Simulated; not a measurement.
# AlIr6: what a guessed cell relaxes into, part 2 of 3

Where does this trial cell of AlIr6 go when cell and atoms are let free?

DFT PBE, scalar-relativistic, plane waves, PAW. The steps go on from the part before.

## 3. Coarse relaxation

Contents of input.yaml:

```yaml
crystal:
  lattice:
    - [4.56337271, 0.0, 0.0]
    - [0.0, 4.56337271, 0.0]
    - [0.0, 0.0, 4.56337271]
  atoms:
    - { symbol: Al, position: [0.0, 0.0, 0.0] }
    - { symbol: Ir, position: [0.207, 0.5, 0.5] }
    - { symbol: Ir, position: [0.5, 0.207, 0.5] }
    - { symbol: Ir, position: [0.793, 0.5, 0.5] }
    - { symbol: Ir, position: [0.5, 0.793, 0.5] }
    - { symbol: Ir, position: [0.5, 0.5, 0.207] }
    - { symbol: Ir, position: [0.5, 0.5, 0.793] }
basis:
  ecutwfc: 420
kpoints:
  mp_grid: { grid: [4, 4, 4] }
hamiltonian:
  xc: pbe
scf:
  occupations: { method: gaussian, width: 0.1 }
  lower_state_search: "off"
output:
  forces: true
  stress: true
  eigenvalues: true
relax:
  adjacent_minimum: "off"
  f_tol: 0.04
  max_steps: 70
  cell: { stress_tol: 0.4 }
```

Started as:

```sh
> dft run input.yaml --threads 1 --pin off --max-ram 2048MiB --backend cpu --events-out ev --progress --plain --runs-dir out
```

The log of the run:

```text
Warning: RAYON_NUM_THREADS=1 ignored (pool sized by the plan → 1); use --threads N
Engine: dft, aarch64-unknown-linux-gnu
Pseudopotentials: kind: paw
Pseudopotential: Al, paw, valence charge 3, recommended cutoff 420 eV (normal), Al.paw
Pseudopotential: Ir, paw, valence charge 17, recommended cutoff 420 eV (normal), Ir.paw
Functional definition: PBE
  parameter kappa = 0.804
  parameter beta = 0.06672455060314922
  exchange = pbe_x(kappa = kappa, mu = beta*pi^2/3)
  correlation = pbe_c(beta = beta)
Crystal: 7 atoms, lattice volume = 95.029 Å³
Basis set: ecut = 420 eV, 1863 PW (Γ), exchange–correlation on 64×64×64 points (8 copies of the dense FFT grid, shifted against one another)
Bands: 63, of which v1, the nominal top of the filled ones, is band 53 counted from 1 (52 counted from 0)
Symmetry: 48 space group operations
Space group: Pm-3m (ITA 221), of the structure as read, at distance tolerance 4.6e-5 Å
k-points: 10 of 64
Non-local potential: Al, projectors of the file, l = 0: 2, l = 1: 2, l = 2: 1
Non-local potential: Ir, projectors of the file, l = 0: 3, l = 1: 2, l = 2: 2, l = 3: 1
PAW form: soft (Blöchl's): semilocal exchange-correlation on the pseudo side does not see the compensation charge
PAW one-centre angular grid: Al, 110 points (default); XC on 64 Gauss nodes
PAW one-centre angular grid: Ir, 590 points (default); XC on 64 Gauss nodes
Initial density: superposition of atomic densities (neutral atoms: chi_scale 0, normalization atom), corrected by the library's trained network
Initial wavefunctions: pseudopotential atomic-orbital guess
Functional: x = pbe(κ = 0.804, μ = 0.2195149727645171), c = pbe(β = 0.06672455060314922)
SCF iter   1: F=—  HF=-72037.161777 eV  |F-HF|=—  |Δ(HF+E_count)|=         —  Δρ=5.01e-2  dr2=1.11e0  ethr=1.77e-3  ⟨swp⟩=5.9  Hψ=2846  notcnv=0  defer=2
preconditioner: auto → LDOS  [insulator: Δε(μ)=0.162 eV  Ē_g=11.420 eV  σ=0.100 eV  W_gap=0.71  n_scr=32 (ndim 8)  ℏωp=28.8 eV  f_vac=0.028  D(μ)=1.69/eV (n_scr^D=6)  ε∞_Penn≈7.3  β→1.0]
SCF iter   2: F=—  HF=-72037.585950 eV  |F-HF|=—  |Δ(HF+E_count)|=   4.24e-1  Δρ=1.30e-2  dr2=2.47e-1  ethr=1.06e-3  ⟨swp⟩=2.7  Hψ=1101  notcnv=0  defer=33
preconditioner: auto → Resta (q_TF=auto, 2.774 Å⁻¹)  ε∞=7.5  [insulator: Δε(μ)=0.117 eV  Ē_g=11.269 eV  σ=0.100 eV  W_gap=0.55  n_scr=32 (ndim 8)  ℏωp=28.8 eV  f_vac=0.003  D(μ)=2.32/eV (n_scr^D=18)  ε∞_Penn≈7.5  β→0.5]
SCF iter   3: F=—  HF=-72037.513602 eV  |F-HF|=—  |Δ(HF+E_count)|=   7.23e-2  Δρ=4.48e-3  dr2=1.53e-2  ethr=2.35e-4  ⟨swp⟩=2.0  Hψ=945  notcnv=0  defer=33
SCF iter   4: F=—  HF=-72037.519898 eV  |F-HF|=—  |Δ(HF+E_count)|=   6.30e-3  Δρ=1.13e-3  dr2=9.19e-4  ethr=1.46e-5  ⟨swp⟩=2.0  Hψ=876  notcnv=0  defer=33
SCF iter   5: F=—  HF=-72037.520362 eV  |F-HF|=—  |Δ(HF+E_count)|=   4.64e-4  Δρ=3.76e-4  dr2=2.78e-4  ethr=8.76e-7  ⟨swp⟩=2.0  Hψ=867  notcnv=0  defer=33
SCF iter   6: F=—  HF=-72037.520325 eV  |F-HF|=—  |Δ(HF+E_count)|=   3.63e-5  Δρ=9.12e-5  dr2=9.52e-6  ethr=2.65e-7  ⟨swp⟩=2.0  Hψ=733  notcnv=0  defer=33
SCF iter   7: F=—  HF=-72037.520200 eV  |F-HF|=—  |Δ(HF+E_count)|=   1.26e-4  Δρ=5.02e-5  dr2=4.60e-6  ethr=9.07e-9  ⟨swp⟩=2.0  Hψ=838  notcnv=0  defer=33
SCF iter   8: F=-72037.520199 eV  HF=-72037.520199 eV  |F-HF|=3.19e-8  |Δ(HF+E_count)|=   7.49e-7  Δρ=5.81e-6  dr2=4.71e-8  ethr=9.52e-11  ⟨swp⟩=10.1  Hψ=2943  notcnv=0
SCF 1 converged in 8 iterations: F = -72037.520199 eV  dr2 = 4.71e-8
relax step   1: F+E_penalty+E_count = -72037.52019888 eV  Δ(F+E_penalty+E_count) = +0.000e0 eV  max|allowed force component| = 6.362e1 eV/Å  Δτ_max = 0.0000 Å  P = +556.866 GPa  Ω = 95.029 Å³  (8 SCF iters, dr2 threshold 1.00e-7 eV, accepted)
Crystal: 7 atoms, lattice volume = 109.607 Å³
Basis set: ecut = 420 eV, 2103 PW (Γ), exchange–correlation on 64×64×64 points (8 copies of the dense FFT grid, shifted against one another)
Initial density: handed on by an earlier stage of this run
Initial wavefunctions: those handed on with the density
SCF iter   1: F=—  HF=-72085.436894 eV  |F-HF|=—  |Δ(HF+E_count)|=         —  Δρ=6.18e-2  dr2=7.24e0  ethr=3.10e-3  ⟨swp⟩=5.9  Hψ=2278  notcnv=0
preconditioner: auto → Resta (q_TF=auto, 2.709 Å⁻¹)  ε∞=9.1  [insulator: Δε(μ)=0.240 eV  Ē_g=9.432 eV  σ=0.100 eV  W_gap=0.91  n_scr=32 (ndim 8)  ℏωp=26.8 eV  f_vac=0.001  D(μ)=0.94/eV (n_scr^D=0)  ε∞_Penn≈9.1]
SCF iter   2: F=—  HF=-72084.111403 eV  |F-HF|=—  |Δ(HF+E_count)|=    1.33e0  Δρ=2.52e-2  dr2=1.13e0  ethr=3.10e-3  ⟨swp⟩=2.1  Hψ=1109  notcnv=0  defer=28
SCF iter   3: F=—  HF=-72083.854109 eV  |F-HF|=—  |Δ(HF+E_count)|=   2.57e-1  Δρ=3.04e-3  dr2=5.35e-3  ethr=1.08e-3  ⟨swp⟩=2.7  Hψ=1022  notcnv=0  defer=28
SCF iter   4: F=—  HF=-72083.854184 eV  |F-HF|=—  |Δ(HF+E_count)|=   7.50e-5  Δρ=9.80e-4  dr2=8.59e-4  ethr=5.09e-6  ⟨swp⟩=2.5  Hψ=1110  notcnv=0  defer=25
SCF iter   5: F=—  HF=-72083.854216 eV  |F-HF|=—  |Δ(HF+E_count)|=   3.23e-5  Δρ=1.74e-4  dr2=3.28e-5  ethr=8.18e-7  ⟨swp⟩=2.3  Hψ=795  notcnv=0  defer=25
SCF iter   6: F=—  HF=-72083.854118 eV  |F-HF|=—  |Δ(HF+E_count)|=   9.83e-5  Δρ=4.41e-5  dr2=2.78e-6  ethr=3.13e-8  ⟨swp⟩=2.0  Hψ=825  notcnv=0  defer=25
SCF iter   7: F=-72083.854118 eV  HF=-72083.854118 eV  |F-HF|=6.92e-8  |Δ(HF+E_count)|=   1.71e-7  Δρ=1.35e-5  dr2=2.02e-7  ethr=6.67e-10  ⟨swp⟩=10.8  Hψ=2562  notcnv=0
the search or the solves at the SCF's close seem to have found levels that the self-consistency loop had missed (the run counts 2). By its estimate they hold under 1e-12 electrons; where the run keeps them, the occupations were computed again with them
SCF 2 converged in 7 iterations: F = -72083.854118 eV  dr2 = 2.02e-7
relax step   2: F+E_penalty+E_count = -72083.85411762 eV  Δ(F+E_penalty+E_count) = -4.633e1 eV  max|allowed force component| = 2.834e1 eV/Å  Δτ_max = 0.1263 Å  P = +299.267 GPa  Ω = 109.607 Å³  energy of the carried Pulay correction = -2.485e-2 eV  (7 SCF iters, dr2 threshold 7.00e-7 eV, accepted)
Crystal: 7 atoms, lattice volume = 125.643 Å³
Basis set: ecut = 420 eV, 2517 PW (Γ), exchange–correlation on 64×64×64 points (8 copies of the dense FFT grid, shifted against one another)
iter 1 solved again at ethr=5.59e-4 eV; its pass at ethr=3.10e-3 eV (dr2=5.87e-1 eV) is discarded
SCF iter   1: F=—  HF=-72110.716821 eV  |F-HF|=—  |Δ(HF+E_count)|=         —  Δρ=2.40e-2  dr2=5.77e-1  ethr=5.59e-4  ⟨swp⟩=1.0  Hψ=2751  notcnv=0
preconditioner: auto → LDOS  [metal: Δε(μ)=0.032 eV  Ē_g=8.219 eV  σ=0.100 eV  W_gap=0.18  n_scr=32 (ndim 8)  ℏωp=25.0 eV  f_vac=0.016  D(μ)=3.78/eV (n_scr^D=26)  β→1.0]
SCF iter   2: F=—  HF=-72110.657828 eV  |F-HF|=—  |Δ(HF+E_count)|=   5.90e-2  Δρ=1.32e-2  dr2=2.63e-1  ethr=5.50e-4  ⟨swp⟩=2.1  Hψ=1203  notcnv=0
SCF iter   3: F=—  HF=-72110.574162 eV  |F-HF|=—  |Δ(HF+E_count)|=   8.37e-2  Δρ=2.92e-3  dr2=1.46e-2  ethr=2.50e-4  ⟨swp⟩=2.3  Hψ=1140  notcnv=0  defer=28
SCF iter   4: F=—  HF=-72110.570702 eV  |F-HF|=—  |Δ(HF+E_count)|=   3.46e-3  Δρ=5.45e-4  dr2=3.72e-4  ethr=1.39e-5  ⟨swp⟩=2.0  Hψ=923  notcnv=0  defer=28
SCF iter   5: F=—  HF=-72110.570828 eV  |F-HF|=—  |Δ(HF+E_count)|=   1.26e-4  Δρ=1.38e-4  dr2=2.24e-5  ethr=3.54e-7  ⟨swp⟩=2.0  Hψ=867  notcnv=0  defer=28
SCF iter   6: F=—  HF=-72110.570832 eV  |F-HF|=—  |Δ(HF+E_count)|=   4.11e-6  Δρ=2.79e-5  dr2=1.49e-6  ethr=2.13e-8  ⟨swp⟩=2.0  Hψ=876  notcnv=0  defer=28
SCF iter   7: F=-72110.570833 eV  HF=-72110.570832 eV  |F-HF|=2.72e-8  |Δ(HF+E_count)|=   2.45e-7  Δρ=7.10e-6  dr2=5.74e-8  ethr=6.67e-10  ⟨swp⟩=10.7  Hψ=2453  notcnv=0
the search or the solves at the SCF's close seem to have found levels that the self-consistency loop had missed (the run counts 2). By its estimate they hold under 1e-12 electrons; where the run keeps them, the occupations were computed again with them
SCF 3 converged in 7 iterations: F = -72110.570833 eV  dr2 = 5.74e-8
relax step   3: F+E_penalty+E_count = -72110.57083250 eV  Δ(F+E_penalty+E_count) = -2.672e1 eV  max|allowed force component| = 3.765e0 eV/Å  Δτ_max = 0.0439 Å  P = +168.798 GPa  Ω = 125.643 Å³  energy of the carried Pulay correction = -4.844e-2 eV  (7 SCF iters, dr2 threshold 7.00e-7 eV, accepted)
[... from here on, the SCF cycles and remarks between the steps are left out ...]
relax step   4: F+E_penalty+E_count = -72124.51512287 eV  Δ(F+E_penalty+E_count) = -1.394e1 eV  max|allowed force component| = 4.504e-1 eV/Å  Δτ_max = 0.0136 Å  P = +90.069 GPa  Ω = 143.140 Å³  energy of the carried Pulay correction = -7.062e-2 eV  (7 SCF iters, dr2 threshold 7.00e-7 eV, accepted)
relax step   5: F+E_penalty+E_count = -72131.74824992 eV  Δ(F+E_penalty+E_count) = -7.233e0 eV  max|allowed force component| = 1.059e-1 eV/Å  Δτ_max = 0.0074 Å  P = +34.238 GPa  Ω = 162.376 Å³  energy of the carried Pulay correction = -9.165e-2 eV  (6 SCF iters, dr2 threshold 7.00e-7 eV, accepted)
relax step   6: F+E_penalty+E_count = -72133.36472471 eV  Δ(F+E_penalty+E_count) = -1.616e0 eV  max|allowed force component| = 1.144e-2 eV/Å  Δτ_max = 0.0050 Å  P = +2.763 GPa  Ω = 176.902 Å³  energy of the carried Pulay correction = -1.056e-1 eV  (6 SCF iters, dr2 threshold 7.00e-7 eV, accepted)
relax step   7: F+E_penalty+E_count = -72133.37567871 eV  Δ(F+E_penalty+E_count) = -1.095e-2 eV  max|allowed force component| = 4.828e-3 eV/Å  Δτ_max = 0.0005 Å  P = +0.037 GPa  Ω = 178.302 Å³  energy of the carried Pulay correction = -1.069e-1 eV  (5 SCF iters, dr2 threshold 7.00e-7 eV, accepted)
relax step   8: F+E_penalty+E_count = -72136.74765332 eV  Δ(F+E_penalty+E_count) = -3.372e0 eV  max|allowed force component| = 2.014e-1 eV/Å  Δτ_max = 0.0000 Å  P = +24.289 GPa  Ω = 178.302 Å³  stress off target by 2.43e1 GPa  SCF on the basis re-selected at this cell (its energy is not comparable with the rows above)  (7 SCF iters)
relax step   9: F+E_penalty+E_count = -72138.16723902 eV  Δ(F+E_penalty+E_count) = -1.420e0 eV  max|allowed force component| = 2.582e-1 eV/Å  Δτ_max = 0.0046 Å  P = +11.668 GPa  Ω = 191.207 Å³  energy of the carried Pulay correction = -5.509e-3 eV  (6 SCF iters, dr2 threshold 7.00e-7 eV, accepted)
relax step  10: F+E_penalty+E_count = -72138.74557838 eV  Δ(F+E_penalty+E_count) = -5.783e-1 eV  max|allowed force component| = 1.523e-1 eV/Å  Δτ_max = 0.0162 Å  P = -2.148 GPa  Ω = 214.837 Å³  energy of the carried Pulay correction = -2.085e-2 eV  (6 SCF iters, dr2 threshold 7.00e-7 eV, accepted)
relax step  11: F+E_penalty+E_count = -72138.78242737 eV  Δ(F+E_penalty+E_count) = -3.685e-2 eV  max|allowed force component| = 1.815e-1 eV/Å  Δτ_max = 0.0076 Å  P = +0.563 GPa  Ω = 208.465 Å³  energy of the carried Pulay correction = -1.691e-2 eV  (6 SCF iters, dr2 threshold 7.00e-7 eV, accepted)
relax step  12: F+E_penalty+E_count = -72138.78582270 eV  Δ(F+E_penalty+E_count) = -3.395e-3 eV  max|allowed force component| = 5.763e-2 eV/Å  Δτ_max = 0.0034 Å  P = +0.090 GPa  Ω = 209.745 Å³  energy of the carried Pulay correction = -1.771e-2 eV  (4 SCF iters, dr2 threshold 7.00e-7 eV, accepted)
relax step  13: F+E_penalty+E_count = -72138.78592476 eV  Δ(F+E_penalty+E_count) = -1.021e-4 eV  max|allowed force component| = 1.703e-4 eV/Å  Δτ_max = 0.0006 Å  P = +0.001 GPa  Ω = 209.844 Å³  energy of the carried Pulay correction = -1.778e-2 eV  (4 SCF iters, dr2 threshold 2.08e-7 eV, accepted)
iter 1 solved again at ethr=1.73e-7 eV; its pass at ethr=3.10e-3 eV (dr2=1.81e-4 eV) is discarded
SCF iter   1: F=—  HF=-72138.776259 eV  |F-HF|=—  |Δ(HF+E_count)|=         —  Δρ=6.77e-4  dr2=5.96e-5  ethr=1.73e-7  ⟨swp⟩=3.1  Hψ=3834  notcnv=0
preconditioner: auto → LDOS  [metal: Δε(μ)=0.104 eV  Ē_g=4.713 eV  σ=0.100 eV  W_gap=0.47  n_scr=56 (ndim 8)  ℏωp=19.4 eV  f_vac=0.156  D(μ)=5.16/eV (n_scr^D=26)  β→1.0]
SCF iter   2: F=—  HF=-72138.794629 eV  |F-HF|=—  |Δ(HF+E_count)|=   1.84e-2  Δρ=8.58e-5  dr2=4.20e-5  ethr=5.68e-8  ⟨swp⟩=2.8  Hψ=996  notcnv=0
SCF iter   3: F=—  HF=-72138.794578 eV  |F-HF|=—  |Δ(HF+E_count)|=   5.04e-5  Δρ=3.48e-5  dr2=1.89e-6  ethr=4.00e-8  ⟨swp⟩=2.0  Hψ=850  notcnv=0
SCF iter   4: F=—  HF=-72138.794612 eV  |F-HF|=—  |Δ(HF+E_count)|=   3.35e-5  Δρ=1.05e-5  dr2=4.37e-7  ethr=1.80e-9  ⟨swp⟩=2.0  Hψ=906  notcnv=0
SCF iter   5: F=—  HF=-72138.794612 eV  |F-HF|=—  |Δ(HF+E_count)|=   1.67e-7  Δρ=3.20e-6  dr2=4.44e-8  ethr=4.17e-10  ⟨swp⟩=2.1  Hψ=919  notcnv=0
SCF iter   6: F=-72138.794612 eV  HF=-72138.794612 eV  |F-HF|=1.18e-9  |Δ(HF+E_count)|=   7.36e-9  Δρ=7.31e-7  dr2=1.41e-9  ethr=4.27e-12  ⟨swp⟩=3.0  Hψ=2378  notcnv=0
SCF 14 converged in 6 iterations: F = -72138.794612 eV  dr2 = 1.41e-9
relax step  14: F+E_penalty+E_count = -72138.79461196 eV  Δ(F+E_penalty+E_count) = -8.687e-3 eV  max|allowed force component| = 7.205e-4 eV/Å  Δτ_max = 0.0000 Å  P = +0.000 GPa  Ω = 209.844 Å³  stress off target by 6.49e-5 GPa  SCF on the basis re-selected at this cell (its energy is not comparable with the rows above)  (6 SCF iters)
basis re-selected at this cell: Δ(F+E_penalty+E_count) = -8.687e-3 eV, ΔP = -0.000 GPa vs the last step (what re-selecting the basis moved, of the pressure what is left beyond the Pulay correction that the steps carried, after the strain that the cell walked since its last selection, with what the two solves' SCF thresholds leave and, on support functions, any second-order correction that the steps lacked; it is no measure of the basis error at this ecutwfc). This SCF's stress stands 6.49e-5 GPa from its target on what of the cell is left free (relax.cell.stress_tol is 4.00e-1 GPa) and its largest allowed force component is 7.21e-4 eV/Å (relax.f_tol is 4.00e-2 eV/Å): within both
SCF converged after 6 iterations
Free energy (F): -72138.794612 eV
Harris-Foulkes:  -72138.794612 eV  (|F-HF|=1.18e-9)
Internal energy: -72138.768825 eV  (E = F + TS)
E sigma→0 (E₀):  -72138.781718 eV
Entropy (-TS):   -0.025787 eV (-3.684 meV/atom)
Fermi energy:    8.654741 eV
--- Per-component energies (eV) ---
  E_band       = -2154.493160
  E_kinetic    = 3736.892282
  E_local      = -19696.597096  (includes V_loc(G=0)·N_el)
  E_nonlocal   = 459.161673
  E_hartree    = 8275.360163
  E_xc         = -1630.294876
  E_vxc        = -1805.527413  (∫ρ·V_xc dr)
  E_paw        = -55810.135819  (= ΣΔE_a)
  E_vpaw       = -1399.142560  (= ΣTr[D̂ρ^β])
  E_aug_tail   = 0.000396  (compensation charges beyond the density's cutoff)
  E_ewald      = -7473.155549
  E_smearing   = -0.025787  (= −TS)
  E_closure    = -0.000000  (closes the sum)
  Σ components = -72138.794612   (vs F -72138.794612, Δ=0.00e0)
--- Forces (eV/Å), atoms counted from 1 ---
  atom   1  Al     0.00000000    -0.00000000    -0.00000000
  atom   2  Ir     0.00072052     0.00000000     0.00000000
  atom   3  Ir    -0.00000000     0.00072052     0.00000000
  atom   4  Ir    -0.00072052    -0.00000000     0.00000000
  atom   5  Ir     0.00000000    -0.00072052     0.00000000
  atom   6  Ir    -0.00000000    -0.00000000     0.00072052
  atom   7  Ir     0.00000000     0.00000000    -0.00072052
  max |Σ_I F_I| component: 2.19e-17 eV/Å
--- Stress (GPa, compression-positive) ---
        0.000065      -0.000000       0.000000
       -0.000000       0.000065      -0.000000
       -0.000000      -0.000000       0.000065
  P = ⅓ Tr σ = 0.0001 GPa (0.001 kbar)
--- Band table (eV; the first three rows and the last of 10) ---
  k-point 0: bands = ["-83.7081", "-83.6252", "-83.6252", "-83.5828", "-83.5828", "-83.5828", "-41.7631", "-41.0959", "-41.0959", "-40.7301", "-40.7301", "-40.7301", "-40.4969", "-40.4969", "-40.4969", "-40.3185", "-40.3185", "-40.3185", "-40.1903", "-40.1903", "-40.1903", "-40.0461", "-40.0461", "-40.0461", "-0.6527", "3.0187", "3.0187", "3.0187", "3.0723", "4.3416", "4.3416", "4.3416", "4.5486", "4.5486", "4.8886", "4.9955", "4.9955", "5.0595", "5.0595", "5.0595", "5.5334", "6.8525", "6.8525", "6.8525", "7.1658", "7.1658", "7.1658", "7.2909", "7.2909", "7.2909", "8.5640", "8.5640", "9.1088", "9.5764", "9.5764", "9.5764", "9.6811", "9.6811", "10.7352", "10.7352", "10.7352", "11.1684", "11.8146"]
  k-point 1: bands = ["-83.7023", "-83.6389", "-83.6252", "-83.5828", "-83.5828", "-83.5748", "-41.7134", "-41.2398", "-41.0959", "-40.7234", "-40.7234", "-40.5893", "-40.5221", "-40.5221", "-40.4969", "-40.3185", "-40.2980", "-40.2980", "-40.2374", "-40.1760", "-40.1760", "-40.0624", "-40.0624", "-40.0461", "-0.3984", "2.5571", "3.1313", "3.1313", "3.2908", "3.9499", "3.9499", "4.3778", "4.6437", "4.6624", "4.7937", "4.9778", "4.9821", "5.0695", "5.1284", "5.4651", "5.4651", "6.6734", "6.6734", "6.8479", "6.9923", "7.0277", "7.0277", "7.3869", "7.7299", "7.7299", "8.3974", "8.5634", "8.8836", "9.2415", "9.3165", "9.3165", "9.7619", "10.0975", "10.5615", "10.5615", "10.7352", "10.9109", "11.9805"]
  k-point 2: bands = ["-83.6943", "-83.6527", "-83.6252", "-83.5828", "-83.5828", "-83.5691", "-41.6356", "-41.3787", "-41.0959", "-40.7157", "-40.7157", "-40.5446", "-40.5446", "-40.4969", "-40.4292", "-40.3366", "-40.3185", "-40.2830", "-40.2830", "-40.1511", "-40.1511", "-40.0875", "-40.0875", "-40.0461", "-0.0579", "2.0437", "3.4294", "3.4294", "3.4875", "3.4875", "3.6665", "4.4279", "4.4339", "4.6844", "4.8010", "4.8263", "4.9420", "4.9741", "5.0997", "5.8245", "5.8245", "6.4286", "6.4286", "6.6937", "7.0266", "7.0418", "7.0418", "7.7343", "8.0995", "8.2124", "8.2124", "8.3231", "8.5629", "8.7889", "8.7889", "9.3396", "9.8250", "9.8602", "10.5841", "10.5841", "10.7352", "11.9179", "11.9503"]
  k-point 9: bands = ["-83.6527", "-83.6527", "-83.6527", "-83.6387", "-83.5550", "-83.5550", "-41.3740", "-41.3740", "-41.3740", "-40.9996", "-40.5836", "-40.5836", "-40.5836", "-40.2862", "-40.2862", "-40.2526", "-40.2526", "-40.2526", "-40.2289", "-40.2289", "-40.2289", "-40.1376", "-40.1376", "-40.1376", "2.0027", "2.5529", "2.5529", "2.5529", "2.9358", "2.9358", "2.9358", "4.0256", "4.5746", "5.1980", "5.1980", "5.1980", "5.3671", "5.3671", "5.5054", "5.7168", "5.7168", "5.7168", "6.7058", "6.7058", "6.7058", "6.8615", "6.8615", "6.8615", "7.8353", "7.8353", "8.0938", "8.0938", "8.0938", "9.2776", "9.2776", "9.2776", "9.6005", "9.6005", "9.6005", "9.8454", "9.9484", "9.9484", "13.2864"]
--- Relaxed structure (12 steps of the walk, 12 accepted, 2 SCFs on fresh bases) ---
  F+E_penalty+E_count = -72138.79461196 eV   max|allowed force component| = 7.205e-4 eV/Å   (the final SCF, on the basis selected at the relaxed cell)
  cell:  # Å, volume = 209.8442 Å³
    - [5.942451746497354, 1.1622786596674427e-32, -1.6049416203226945e-34]
    - [9.054880004158112e-33, 5.942451746497353, -6.419766481290786e-34]
    - [-4.0123540508067425e-33, -6.419766481290786e-34, 5.942451746497354]
  atoms:
    - { symbol: Al, position: [9.16410499658955e-20, 2.2740556843389374e-19, 9.775045329695732e-19] }
    - { symbol: Ir, position: [0.1982508194998644, 0.5000000000000001, 0.49999999999999994] }
    - { symbol: Ir, position: [0.49999999999999994, 0.19825081949986442, 0.49999999999999994] }
    - { symbol: Ir, position: [0.8017491805001354, 0.5000000000000001, 0.49999999999999994] }
    - { symbol: Ir, position: [0.49999999999999994, 0.8017491805001355, 0.49999999999999994] }
    - { symbol: Ir, position: [0.49999999999999994, 0.5000000000000001, 0.1982508194998644] }
    - { symbol: Ir, position: [0.49999999999999994, 0.5000000000000001, 0.8017491805001354] }
```

Run time: 75 s. Hardware: 1 thread of Arm Neoverse V1, shared host; peak memory 0.45 GiB.

The steps of the relaxation:

| step | energy from step 1 (eV/cell) | largest force component (eV/Å) | pressure (GPa) | volume (Å³) |
| --- | --- | --- | --- | --- |
| 1 | 0.0000 | 63.6212 | 556.87 | 95.03 |
| 2 | -46.3339 | 28.3355 | 299.27 | 109.61 |
| 3 | -73.0506 | 3.7646 | 168.80 | 125.64 |
| 4 | -86.9949 | 0.4504 | 90.07 | 143.14 |
| 5 | -94.2281 | 0.1059 | 34.24 | 162.38 |
| 6 | -95.8445 | 0.0114 | 2.76 | 176.90 |
| 7 | -95.8555 | 0.0048 | 0.04 | 178.30 |
| 8 | -99.2275 | 0.2014 | 24.29 | 178.30 |
| 9 | -100.6470 | 0.2582 | 11.67 | 191.21 |
| 10 | -101.2254 | 0.1523 | -2.15 | 214.84 |
| 11 | -101.2622 | 0.1815 | 0.56 | 208.46 |
| 12 | -101.2656 | 0.0576 | 0.09 | 209.74 |
| 13 | -101.2657 | 0.0002 | 0.00 | 209.84 |
| 14 | -101.2744 | 0.0007 | 0.00 | 209.84 |

Step 1 is the start. Steps 8, 14 each repeat the geometry before them on a plane-wave basis chosen anew, so the energy can jump there without any move.

|  | before | after | change |
| --- | --- | --- | --- |
| a (Å) | 4.563 | 5.942 | +30.2 % |
| b (Å) | 4.563 | 5.942 | +30.2 % |
| c (Å) | 4.563 | 5.942 | +30.2 % |
| volume (Å³/atom) | 13.58 | 29.98 | +120.8 % |
| shortest distance (Å) | 1.889 | 2.356 | +24.7 % |
| space group (0.01 Å) | Pm-3m | Pm-3m | same |

The run keeps the 48 symmetry operations of the start, so it could not have lowered the symmetry.

[end of part 2 of 3]
